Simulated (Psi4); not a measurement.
**GeH3F (SMILES [H][Ge]([H])([H])[F]): B3LYP/cc-pVTZ-DK (sfX2C, sweep point 2)**

What is the vertical singlet–triplet gap of GeH3F at B3LYP/cc-pVTZ-DK (sfX2C, sweep point 2)? 

The results are computed with Psi4 1.11.

**1. The system as given**

GeH3F: 5 atoms, total charge 0, spin state singlet. SMILES: `[H][Ge]([H])([H])[F]`. The shape comes from GFN2-xTB, which is rough for such elements, and wasn't checked as a minimum.

Bond lengths: Ge1–F2 1.735 Å, Ge1–H3 1.493 Å, Ge1–H4 1.492 Å, Ge1–H5 1.493 Å. Angles: F2–Ge1–H3 103.4°, F2–Ge1–H4 103.3°, F2–Ge1–H5 103.4°, H3–Ge1–H4 114.7°, H3–Ge1–H5 114.9°, H4–Ge1–H5 114.9°.

**2. The energy at B3LYP/cc-pVTZ-DK (sfX2C, sweep point 2)**

The input, fgeh3.dat:

```
memory 1600 MB

molecule {
  Ge    -0.001260     0.000720    -0.139740
  F      0.010260    -0.018210     1.594920
  H      1.448570     0.011740    -0.494610
  H     -0.731820     1.260740    -0.465520
  H     -0.725750    -1.254990    -0.495050
  symmetry c1
}

set {
  basis cc-pVTZ-DK
  reference rks
  puream true
  scf_type pk
  dft_radial_points 99
  dft_spherical_points 590
  relativistic x2c
}

energy("b3lyp")
```

On the command line:

```sh
$ psi4 -n 1 fgeh3.dat fgeh3.out
```

fgeh3.out:

```text
[...]
  Running in c1 symmetry.
[...]
  Nuclear repulsion =  128.149118000461129
[...]
  Multiplicity = 1
[...]
  Nalpha       = 22
  Nbeta        = 22
[...]
    Number of basis functions: 115
[...]
    WARNING: The X2C and Dirac Hamiltonians have substatially different eigenvalues!
             This is probably caused by the recontraction of the basis set.
[...]
   @RKS iter   1: -2199.27530025640863   -1.98028e+00   2.01707e-02 DIIS/ADIIS
[...]
   @RKS iter   8: -2200.66171011474034   -1.75205e-08   5.05156e-07 DIIS
[...]
    Orbital Energies [Eh]
    ---------------------
    Doubly Occupied:
       1A   -404.174377     2A    -51.053666     3A    -44.608880
       4A    -44.607725     5A    -44.607720     6A    -24.658353
       7A     -6.448399     8A     -4.463801     9A     -4.459733
      10A     -4.459722    11A     -1.229862    12A     -1.210149
      13A     -1.210141    14A     -1.206986    15A     -1.206971
      16A     -1.123556    17A     -0.591010    18A     -0.421039
      19A     -0.416395    20A     -0.416279    21A     -0.346206
      22A     -0.345970
[...]
  @RKS Final Energy: -2200.66171011474034
   => Energetics <=
    Nuclear Repulsion Energy =            128.1491180004611294
    One-Electron Energy =               -3318.9331053017458544
    Two-Electron Energy =                1064.1218459931883444
    DFT Exchange-Correlation Energy =     -73.9995688066435804
    Empirical Dispersion Energy =           0.0000000000000000
    VV10 Nonlocal Energy =                  0.0000000000000000
    Total Energy =                      -2200.6617101147403446
[...]
 Multipole Moments:
 ------------------------------------------------------------------------------------
     Multipole            Electronic (a.u.)      Nuclear  (a.u.)        Total (a.u.)
 ------------------------------------------------------------------------------------
 L = 1.  Multiply by 2.5417464519 to convert [e a0] to [Debye]
 Dipole X            :         -0.0077090            0.0009478           -0.0067612
 Dipole Y            :          0.0029533            0.0053050            0.0082583
 Dipole Z            :         -0.8016315           -0.1113019           -0.9129334
 Magnitude           :                                                    0.9129958
[...]
```

Wall time 25 s (1 thread of Intel Xeon Platinum 8559C (Emerald Rapids), shared host); peak memory 1.5 GiB.

**3. The triplet**

The input, calc.dat:

```
memory 1.6 GB

molecule molecule1 {
  0 3
  Ge    -0.001260     0.000720    -0.139740
  F      0.010260    -0.018210     1.594920
  H      1.448570     0.011740    -0.494610
  H     -0.731820     1.260740    -0.465520
  H     -0.725750    -1.254990    -0.495050
  symmetry c1
}

set globals {
  basis cc-pVTZ-DK
  reference uks
  puream true
  scf_type pk
  dft_radial_points 99
  dft_spherical_points 590
  maxiter 150
  relativistic x2c
}

e, wfn = energy("b3lyp", return_wfn=True)
```

On the command line:

```sh
$ psi4 -n 1 calc.dat calc.out
```

calc.out:

```text
[...]
  Running in c1 symmetry.
[...]
  Nuclear repulsion =  128.149118000461129
[...]
  Multiplicity = 3
[...]
  Nalpha       = 23
  Nbeta        = 21
[...]
    Number of basis functions: 115
[...]
    WARNING: The X2C and Dirac Hamiltonians have substatially different eigenvalues!
             This is probably caused by the recontraction of the basis set.
[...]
   @UKS iter   1: -2198.80411109738270   -1.50909e+00   2.09733e-02 ADIIS/DIIS
[...]
   @UKS iter  22: -2200.39286203629945    2.16573e-08   6.52045e-07 DIIS
[...]
   @S^2 Observed:                2.009394082E+00
[...]
    Orbital Energies [Eh]
    ---------------------
    Alpha Occupied:
       1A   -404.191513     2A    -51.070944     3A    -44.626910
       4A    -44.625284     5A    -44.624463     6A    -24.741219
       7A     -6.466850     8A     -4.483996     9A     -4.478564
      10A     -4.476549    11A     -1.262677    12A     -1.232558
      13A     -1.230112    14A     -1.227501    15A     -1.223156
      16A     -1.185006    17A     -0.638628    18A     -0.501242
      19A     -0.487199    20A     -0.466724    21A     -0.430293
      22A     -0.375814    23A     -0.094800
    Alpha Virtual:
      24A      0.000516    25A      0.031299    26A      0.034595
[...]
  @UKS Final Energy: -2200.39286203629945
   => Energetics <=
    Nuclear Repulsion Energy =            128.1491180004611294
    One-Electron Energy =               -3317.4952015611779643
    Two-Electron Energy =                1062.8589369757648910
    DFT Exchange-Correlation Energy =     -73.9057154513476178
    Empirical Dispersion Energy =           0.0000000000000000
    VV10 Nonlocal Energy =                  0.0000000000000000
    Total Energy =                      -2200.3928620362994479
[...]
 Multipole Moments:
 ------------------------------------------------------------------------------------
     Multipole            Electronic (a.u.)      Nuclear  (a.u.)        Total (a.u.)
 ------------------------------------------------------------------------------------
 L = 1.  Multiply by 2.5417464519 to convert [e a0] to [Debye]
 Dipole X            :          0.1738076            0.0009478            0.1747554
 Dipole Y            :          0.2970601            0.0053050            0.3023651
 Dipole Z            :         -0.1082715           -0.1113019           -0.2195734
 Magnitude           :                                                    0.4125246
[...]
```

Run time: 55 s. Hardware: 1 thread of Intel Xeon Platinum 8559C (Emerald Rapids), shared host; peak memory 1.5 GiB.

**4. Results**

Level: B3LYP/cc-pVTZ-DK (sfX2C, sweep point 2).

| quantity | value |
| --- | --- |
| singlet: total energy | -2200.66171 Eh |
| singlet: dipole moment | 2.32 D |
| singlet: HOMO energy | -9.41 eV |
| singlet: LUMO energy | -0.54 eV |
| singlet: HOMO–LUMO gap | 8.87 eV |
| triplet: total energy | -2200.39286 Eh |
| triplet: dipole moment | 1.05 D |
| triplet: HOMO energy (highest over α and β) | -2.58 eV |
| triplet: ⟨S²⟩ | 2.009 |
| vertical energy of the triplet above the singlet | 7.316 eV |

**Reading.** At this shape the triplet lies 7.32 eV (706 kJ/mol) above the singlet.
